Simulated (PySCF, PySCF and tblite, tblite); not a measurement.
# C₆H₉N: a scan of pyramidal angle, part 2 of 4

PySCF and tblite. Atoms count from 0. The steps go on from the part before.

### 9 Shieldings, coordinate held at -22: PBE0/pcSseg-1

The job: settings as JSON, then the geometry in Å.

```
{"job": {"kind": "nmr", "xc": "PBE0", "basis": "pcSseg-1", "every": 1, "pop": false}, "charge": 0, "multiplicity": 1}
C      2.950179     0.232062    -0.722936
C      2.042495    -0.678629    -0.363037
C      0.664122    -0.406020    -0.158659
C     -0.446809    -1.098961     0.208886
N     -1.264206     0.009899     0.312581
C     -2.667400     0.162051     0.095521
C     -0.173546     0.862762    -0.169964
H      2.680362     1.263630    -0.874846
H      3.983154    -0.025570    -0.874314
H      2.334600    -1.712437    -0.222012
H     -0.711198    -2.117782     0.423016
H     -2.990461     1.122660     0.500559
H     -2.944920     0.122963    -0.968952
H     -3.194620    -0.636371     0.617572
H     -0.355988     1.291872    -1.155301
H      0.106426     1.643360     0.536909
```

What it wrote:

```text
coarse grid: 13160 points
cycle   1  E = -288.2430673485  dE =  1.115e+00  |g| = 3.954e-01  |ddm| = 3.632e+00
cycle   2  E = -288.2078660342  dE =  3.520e-02  |g| = 5.378e-01  |ddm| = 1.021e+00
cycle   3  E = -288.2842968365  dE = -7.643e-02  |g| = 1.498e-01  |ddm| = 6.909e-01
cycle   4  E = -288.2899860791  dE = -5.689e-03  |g| = 3.352e-02  |ddm| = 1.825e-01
cycle   5  E = -288.2902112635  dE = -2.252e-04  |g| = 1.366e-02  |ddm| = 3.878e-02
cycle   6  E = -288.2902496442  dE = -3.838e-05  |g| = 2.854e-03  |ddm| = 1.118e-02
cycle   7  E = -288.2902513088  dE = -1.665e-06  |g| = 5.303e-04  |ddm| = 2.621e-03
final grid: 126592 points
cycle   8  E = -288.3319060545  dE = -3.541e-05  |g| = 7.404e-03  |ddm| = 3.535e-02
cycle   9  E = -288.3319060319  dE =  2.253e-08  |g| = 7.517e-03  |ddm| = 1.527e-02
cycle  10  E = -288.3319206840  dE = -1.465e-05  |g| = 8.308e-04  |ddm| = 7.771e-03
cycle  11  E = -288.3319208234  dE = -1.394e-07  |g| = 2.543e-04  |ddm| = 8.766e-04
cycle  12  E = -288.3319208348  dE = -1.134e-08  |g| = 1.255e-04  |ddm| = 3.217e-04
cycle  13  E = -288.3319208387  dE = -3.942e-09  |g| = 2.199e-05  |ddm| = 1.414e-04
cycle  14  E = -288.3319208388  dE = -1.155e-10  |g| = 7.318e-06  |ddm| = 2.928e-05
converged SCF energy = -288.3319208388

GIAO shielding tensors (ppm)
atom      isotropic    diamagn.    paramagn.     s11        s22        s33       span
  0 C       81.175     254.974    -173.799    -19.050     94.407    168.169    187.218
  1 C       52.189     251.142    -198.953    -62.228     54.841    163.953    226.181
  2 C       62.682     260.060    -197.378    -21.464     61.490    148.019    169.483
  3 C       38.537     252.373    -213.835    -27.784     32.510    110.887    138.671
  4 N      173.676     330.255    -156.578    100.811    193.993    226.225    125.414
  5 C      149.483     243.152     -93.669    126.330    135.815    186.304     59.974
  6 C      127.733     249.402    -121.670    109.930    115.835    157.432     47.502
  7 H       26.908      32.756      -5.848     24.558     25.277     30.890      6.332
  8 H       27.100      28.041      -0.942     24.972     25.879     30.448      5.476
  9 H       25.265      30.092      -4.827     23.873     24.215     27.706      3.833
 10 H       25.311      33.665      -8.355     23.824     25.139     26.969      3.145
 11 H       28.777      28.239       0.538     24.510     26.957     34.864     10.354
 12 H       28.805      28.310       0.494     24.410     26.682     35.322     10.912
 13 H       28.638      28.130       0.509     24.661     26.735     34.519      9.858
 14 H       28.021      31.909      -3.888     25.470     27.720     30.873      5.403
 15 H       27.637      31.536      -3.899     24.140     27.000     31.772      7.632
```

It took 17 s on 1 thread of Arm Neoverse V1, shared host; peak memory 0.86 GiB.

This run: HOMO -5.06 eV, LUMO -0.32 eV; dipole 2.10 D.

### 10 Shieldings, coordinate held at 30.6: PBE0/pcSseg-1

The job: settings as JSON, then the geometry in Å.

```
{"job": {"kind": "nmr", "xc": "PBE0", "basis": "pcSseg-1", "every": 1, "pop": false}, "charge": 0, "multiplicity": 1}
C      2.946341     0.279349    -0.564650
C      2.042255    -0.633444    -0.204529
C      0.636290    -0.415709    -0.203588
C     -0.481079    -1.138217     0.056790
N     -1.379659    -0.174957    -0.397334
C     -2.602186     0.195843     0.257720
C     -0.248895     0.750754    -0.600033
H      2.650489     1.258748    -0.901694
H      4.002185     0.075751    -0.537119
H      2.358105    -1.613048     0.133722
H     -0.722477    -2.122990     0.411807
H     -2.435799     0.665254     1.237460
H     -3.149929     0.895495    -0.374929
H     -3.207723    -0.698656     0.400860
H     -0.172896     1.111680    -1.625324
H     -0.244471     1.588712     0.097254
```

What it wrote:

```text
coarse grid: 13160 points
cycle   1  E = -288.2508708135  dE =  1.088e+00  |g| = 3.783e-01  |ddm| = 3.630e+00
cycle   2  E = -288.2316589895  dE =  1.921e-02  |g| = 4.678e-01  |ddm| = 9.107e-01
cycle   3  E = -288.2881399214  dE = -5.648e-02  |g| = 1.373e-01  |ddm| = 5.894e-01
cycle   4  E = -288.2929255166  dE = -4.786e-03  |g| = 3.443e-02  |ddm| = 1.718e-01
cycle   5  E = -288.2931781911  dE = -2.527e-04  |g| = 1.208e-02  |ddm| = 3.970e-02
cycle   6  E = -288.2932066762  dE = -2.849e-05  |g| = 3.255e-03  |ddm| = 1.034e-02
cycle   7  E = -288.2932088518  dE = -2.176e-06  |g| = 4.500e-04  |ddm| = 2.879e-03
final grid: 126592 points
cycle   8  E = -288.3339058077  dE = -3.434e-05  |g| = 7.512e-03  |ddm| = 3.748e-02
cycle   9  E = -288.3339056997  dE =  1.079e-07  |g| = 7.632e-03  |ddm| = 1.600e-02
cycle  10  E = -288.3339208279  dE = -1.513e-05  |g| = 7.986e-04  |ddm| = 8.099e-03
cycle  11  E = -288.3339209626  dE = -1.347e-07  |g| = 2.482e-04  |ddm| = 8.893e-04
cycle  12  E = -288.3339209744  dE = -1.187e-08  |g| = 1.118e-04  |ddm| = 3.059e-04
cycle  13  E = -288.3339209775  dE = -3.051e-09  |g| = 2.364e-05  |ddm| = 1.269e-04
cycle  14  E = -288.3339209776  dE = -1.281e-10  |g| = 8.233e-06  |ddm| = 3.089e-05
converged SCF energy = -288.3339209776

GIAO shielding tensors (ppm)
atom      isotropic    diamagn.    paramagn.     s11        s22        s33       span
  0 C       77.863     255.107    -177.244    -24.057     89.244    168.401    192.458
  1 C       51.717     251.386    -199.669    -62.709     54.189    163.669    226.378
  2 C       59.306     259.239    -199.933    -29.797     59.547    148.168    177.965
  3 C       35.888     253.601    -217.713    -31.535     28.115    111.083    142.619
  4 N      172.985     328.343    -155.358    103.745    191.520    223.690    119.945
  5 C      147.191     244.652     -97.461    122.264    134.172    185.139     62.875
  6 C      126.214     249.869    -123.655    107.670    112.988    157.985     50.315
  7 H       26.788      32.683      -5.895     24.296     25.284     30.784      6.488
  8 H       26.947      28.047      -1.101     24.833     25.809     30.199      5.366
  9 H       25.227      30.171      -4.945     23.802     24.191     27.687      3.884
 10 H       25.302      34.008      -8.707     23.799     25.211     26.894      3.095
 11 H       29.206      29.401      -0.195     25.250     27.184     35.182      9.932
 12 H       28.889      28.302       0.588     24.811     26.820     35.037     10.226
 13 H       28.787      28.437       0.350     24.923     26.772     34.664      9.741
 14 H       27.535      31.032      -3.497     23.967     26.887     31.752      7.785
 15 H       28.291      32.340      -4.049     25.853     28.052     30.968      5.115
```

Wall time 17 s (1 thread of Arm Neoverse V1, shared host); peak memory 0.76 GiB.

This run: HOMO -5.30 eV, LUMO -0.45 eV; dipole 1.65 D.

### 11 Shieldings, coordinate held at 11.2: PBE0/pcSseg-1

The job: settings as JSON, then the geometry in Å.

```
{"job": {"kind": "nmr", "xc": "PBE0", "basis": "pcSseg-1", "every": 1, "pop": false}, "charge": 0, "multiplicity": 1}
C      2.980036     0.253804    -0.637483
C      2.067169    -0.653653    -0.279238
C      0.675172    -0.406161    -0.175481
C     -0.443662    -1.107323     0.161010
N     -1.320321    -0.087007    -0.114257
C     -2.681555     0.178550     0.201325
C     -0.211805     0.798617    -0.460002
H      2.700469     1.263790    -0.885504
H      4.026842     0.014069    -0.692017
H      2.374033    -1.662930    -0.031654
H     -0.689423    -2.095727     0.503051
H     -2.792614     0.772272     1.120719
H     -3.153300     0.726696    -0.618457
H     -3.203669    -0.767841     0.338097
H     -0.240821     1.145701    -1.492912
H     -0.094313     1.642885     0.219755
```

What it wrote:

```text
coarse grid: 13160 points
cycle   1  E = -288.2360436191  dE =  1.139e+00  |g| = 4.133e-01  |ddm| = 3.635e+00
cycle   2  E = -288.1821922706  dE =  5.385e-02  |g| = 6.088e-01  |ddm| = 1.124e+00
cycle   3  E = -288.2821100383  dE = -9.992e-02  |g| = 1.570e-01  |ddm| = 7.784e-01
cycle   4  E = -288.2883017552  dE = -6.192e-03  |g| = 3.386e-02  |ddm| = 1.894e-01
cycle   5  E = -288.2885262821  dE = -2.245e-04  |g| = 1.478e-02  |ddm| = 3.967e-02
cycle   6  E = -288.2885725219  dE = -4.624e-05  |g| = 2.563e-03  |ddm| = 1.177e-02
cycle   7  E = -288.2885738657  dE = -1.344e-06  |g| = 6.211e-04  |ddm| = 2.372e-03
final grid: 126592 points
cycle   8  E = -288.3292459439  dE = -3.498e-05  |g| = 7.381e-03  |ddm| = 3.670e-02
cycle   9  E = -288.3292456214  dE =  3.225e-07  |g| = 7.579e-03  |ddm| = 1.490e-02
cycle  10  E = -288.3292603026  dE = -1.468e-05  |g| = 1.054e-03  |ddm| = 7.776e-03
cycle  11  E = -288.3292605361  dE = -2.335e-07  |g| = 2.777e-04  |ddm| = 1.103e-03
cycle  12  E = -288.3292605508  dE = -1.470e-08  |g| = 1.324e-04  |ddm| = 3.661e-04
cycle  13  E = -288.3292605552  dE = -4.365e-09  |g| = 1.759e-05  |ddm| = 1.384e-04
cycle  14  E = -288.3292605552  dE = -6.912e-11  |g| = 6.899e-06  |ddm| = 2.339e-05
converged SCF energy = -288.3292605552

GIAO shielding tensors (ppm)
atom      isotropic    diamagn.    paramagn.     s11        s22        s33       span
  0 C       84.283     254.927    -170.644    -14.251     99.091    168.010    182.262
  1 C       52.642     250.840    -198.197    -61.726     55.605    164.049    225.776
  2 C       65.554     259.881    -194.327    -14.043     63.034    147.671    161.714
  3 C       40.030     252.483    -212.453    -25.307     36.861    108.537    133.845
  4 N      174.385     332.449    -158.064    101.006    194.348    227.802    126.795
  5 C      150.736     242.442     -91.705    127.462    137.603    187.144     59.682
  6 C      128.457     249.343    -120.885    111.035    117.268    157.069     46.035
  7 H       27.022      32.791      -5.768     24.814     25.266     30.987      6.173
  8 H       27.233      28.116      -0.883     25.104     25.932     30.662      5.557
  9 H       25.307      30.083      -4.775     23.958     24.220     27.743      3.785
 10 H       25.348      33.714      -8.365     23.922     25.084     27.039      3.117
 11 H       28.477      28.211       0.266     23.615     26.515     35.301     11.686
 12 H       28.547      27.838       0.709     23.878     26.927     34.836     10.958
 13 H       28.600      28.065       0.536     24.854     26.686     34.261      9.407
 14 H       27.680      31.330      -3.650     24.410     27.067     31.564      7.154
 15 H       27.821      31.963      -4.141     25.045     27.447     30.971      5.926
```

It took 18 s on 1 thread of Arm Neoverse V1, shared host; peak memory 0.74 GiB.

Key values: HOMO -4.87 eV, LUMO -0.19 eV; dipole 2.54 D.

### 12 Shieldings, coordinate held at -11.2: PBE0/pcSseg-1

The job: settings as JSON, then the geometry in Å.

```
{"job": {"kind": "nmr", "xc": "PBE0", "basis": "pcSseg-1", "every": 1, "pop": false}, "charge": 0, "multiplicity": 1}
C      2.973107     0.237486    -0.682992
C      2.056835    -0.674268    -0.344866
C      0.673173    -0.410888    -0.183956
C     -0.447682    -1.109178     0.151776
N     -1.280228    -0.016999     0.157526
C     -2.690320     0.169351     0.138410
C     -0.178964     0.849055    -0.254390
H      2.704897     1.266114    -0.855696
H      4.011593    -0.017609    -0.795755
H      2.351598    -1.704010    -0.181228
H     -0.712108    -2.125211     0.379533
H     -2.942012     1.114480     0.625180
H     -3.103551     0.187403    -0.881351
H     -3.164887    -0.645227     0.685590
H     -0.304787     1.279247    -1.248174
H      0.051591     1.630596     0.469513
```

What it wrote:

```text
coarse grid: 13160 points
cycle   1  E = -288.2357026830  dE =  1.138e+00  |g| = 4.126e-01  |ddm| = 3.634e+00
cycle   2  E = -288.1824627076  dE =  5.324e-02  |g| = 6.064e-01  |ddm| = 1.123e+00
cycle   3  E = -288.2815988792  dE = -9.914e-02  |g| = 1.566e-01  |ddm| = 7.768e-01
cycle   4  E = -288.2877623016  dE = -6.163e-03  |g| = 3.383e-02  |ddm| = 1.890e-01
cycle   5  E = -288.2879865800  dE = -2.243e-04  |g| = 1.473e-02  |ddm| = 3.958e-02
cycle   6  E = -288.2880325037  dE = -4.592e-05  |g| = 2.567e-03  |ddm| = 1.174e-02
cycle   7  E = -288.2880338495  dE = -1.346e-06  |g| = 6.209e-04  |ddm| = 2.367e-03
final grid: 126592 points
cycle   8  E = -288.3293172727  dE = -3.600e-05  |g| = 7.469e-03  |ddm| = 3.686e-02
cycle   9  E = -288.3293167326  dE =  5.401e-07  |g| = 7.747e-03  |ddm| = 1.536e-02
cycle  10  E = -288.3293320055  dE = -1.527e-05  |g| = 1.072e-03  |ddm| = 7.904e-03
cycle  11  E = -288.3293322439  dE = -2.384e-07  |g| = 2.793e-04  |ddm| = 1.086e-03
cycle  12  E = -288.3293322579  dE = -1.395e-08  |g| = 1.414e-04  |ddm| = 3.798e-04
cycle  13  E = -288.3293322630  dE = -5.069e-09  |g| = 2.016e-05  |ddm| = 1.555e-04
cycle  14  E = -288.3293322631  dE = -9.584e-11  |g| = 7.387e-06  |ddm| = 2.967e-05
converged SCF energy = -288.3293322631

GIAO shielding tensors (ppm)
atom      isotropic    diamagn.    paramagn.     s11        s22        s33       span
  0 C       84.112     254.902    -170.790    -14.558     98.893    168.002    182.560
  1 C       52.621     250.877    -198.256    -61.742     55.503    164.104    225.845
  2 C       65.412     260.146    -194.734    -14.362     62.843    147.755    162.117
  3 C       40.224     252.076    -211.852    -25.125     36.335    109.462    134.587
  4 N      174.760     332.524    -157.764    101.040    194.231    229.011    127.971
  5 C      150.873     242.205     -91.332    127.963    137.382    187.274     59.311
  6 C      128.412     249.246    -120.833    110.295    117.898    157.044     46.749
  7 H       27.015      32.792      -5.777     24.799     25.264     30.982      6.183
  8 H       27.226      28.088      -0.862     25.094     25.931     30.654      5.560
  9 H       25.303      30.066      -4.762     23.976     24.201     27.732      3.757
 10 H       25.330      33.586      -8.256     23.884     25.073     27.034      3.150
 11 H       28.622      28.135       0.487     24.086     27.024     34.756     10.671
 12 H       28.477      27.742       0.735     23.645     26.418     35.369     11.723
 13 H       28.555      28.033       0.521     24.637     26.691     34.337      9.700
 14 H       27.803      31.667      -3.864     25.017     27.445     30.947      5.930
 15 H       27.693      31.711      -4.018     24.398     27.091     31.590      7.192
```

Wall time 18 s (1 thread of Arm Neoverse V1, shared host); peak memory 0.76 GiB.

In short: HOMO -4.88 eV, LUMO -0.20 eV; dipole 2.51 D.

### 13 Shieldings, coordinate held at -30.6: PBE0/pcSseg-1

The job: settings as JSON, then the geometry in Å.

```
{"job": {"kind": "nmr", "xc": "PBE0", "basis": "pcSseg-1", "every": 1, "pop": false}, "charge": 0, "multiplicity": 1}
C      2.919946     0.225016    -0.762230
C      2.016401    -0.683693    -0.390750
C      0.647181    -0.398892    -0.128492
C     -0.449982    -1.082895     0.280136
N     -1.256603     0.039175     0.457902
C     -2.629704     0.151147     0.053316
C     -0.174219     0.875900    -0.094666
H      2.659109     1.263897    -0.875532
H      3.943418    -0.040166    -0.960167
H      2.300967    -1.723438    -0.283541
H     -0.712667    -2.101621     0.497038
H     -3.018459     1.116105     0.380748
H     -2.762952     0.069329    -1.034895
H     -3.203108    -0.641168     0.534074
H     -0.412200     1.301515    -1.069558
H      0.151143     1.658120     0.590770
```

What it wrote:

```text
coarse grid: 13160 points
cycle   1  E = -288.2503391267  dE =  1.087e+00  |g| = 3.779e-01  |ddm| = 3.630e+00
cycle   2  E = -288.2313526946  dE =  1.899e-02  |g| = 4.667e-01  |ddm| = 9.093e-01
cycle   3  E = -288.2875609070  dE = -5.621e-02  |g| = 1.369e-01  |ddm| = 5.883e-01
cycle   4  E = -288.2923177414  dE = -4.757e-03  |g| = 3.441e-02  |ddm| = 1.713e-01
cycle   5  E = -288.2925702917  dE = -2.526e-04  |g| = 1.204e-02  |ddm| = 3.960e-02
cycle   6  E = -288.2925985534  dE = -2.826e-05  |g| = 3.259e-03  |ddm| = 1.033e-02
cycle   7  E = -288.2926007315  dE = -2.178e-06  |g| = 4.510e-04  |ddm| = 2.880e-03
final grid: 126592 points
cycle   8  E = -288.3339875357  dE = -3.515e-05  |g| = 7.534e-03  |ddm| = 3.329e-02
cycle   9  E = -288.3339875403  dE = -4.675e-09  |g| = 7.624e-03  |ddm| = 1.549e-02
cycle  10  E = -288.3340026722  dE = -1.513e-05  |g| = 7.392e-04  |ddm| = 8.016e-03
cycle  11  E = -288.3340027840  dE = -1.118e-07  |g| = 2.393e-04  |ddm| = 8.081e-04
cycle  12  E = -288.3340027947  dE = -1.077e-08  |g| = 1.043e-04  |ddm| = 2.779e-04
cycle  13  E = -288.3340027973  dE = -2.616e-09  |g| = 2.623e-05  |ddm| = 1.230e-04
cycle  14  E = -288.3340027975  dE = -1.673e-10  |g| = 7.674e-06  |ddm| = 3.281e-05
converged SCF energy = -288.3340027975

GIAO shielding tensors (ppm)
atom      isotropic    diamagn.    paramagn.     s11        s22        s33       span
  0 C       77.791     255.050    -177.259    -24.153     89.066    168.461    192.613
  1 C       51.751     251.450    -199.699    -62.666     54.191    163.729    226.396
  2 C       59.450     259.714    -200.264    -29.657     59.583    148.424    178.081
  3 C       35.969     252.846    -216.877    -31.499     27.825    111.581    143.080
  4 N      173.153     327.955    -154.802    103.538    191.034    224.885    121.347
  5 C      147.210     244.280     -97.070    122.419    134.130    185.081     62.662
  6 C      126.242     249.643    -123.401    107.792    113.045    157.890     50.098
  7 H       26.787      32.707      -5.920     24.294     25.294     30.773      6.479
  8 H       26.945      27.977      -1.032     24.838     25.800     30.199      5.361
  9 H       25.229      30.133      -4.905     23.783     24.204     27.699      3.916
 10 H       25.297      33.814      -8.516     23.783     25.202     26.906      3.123
 11 H       28.915      28.412       0.503     24.878     26.845     35.022     10.144
 12 H       29.203      28.950       0.253     25.283     27.141     35.187      9.904
 13 H       28.764      28.335       0.429     24.845     26.763     34.683      9.838
 14 H       28.275      32.127      -3.852     25.813     28.044     30.969      5.155
 15 H       27.546      31.368      -3.822     23.986     26.907     31.747      7.761
```

It took 18 s on 1 thread of Arm Neoverse V1, shared host; peak memory 0.76 GiB.

In short: HOMO -5.30 eV, LUMO -0.45 eV; dipole 1.64 D.

(Part 2 of 4 ends here.)
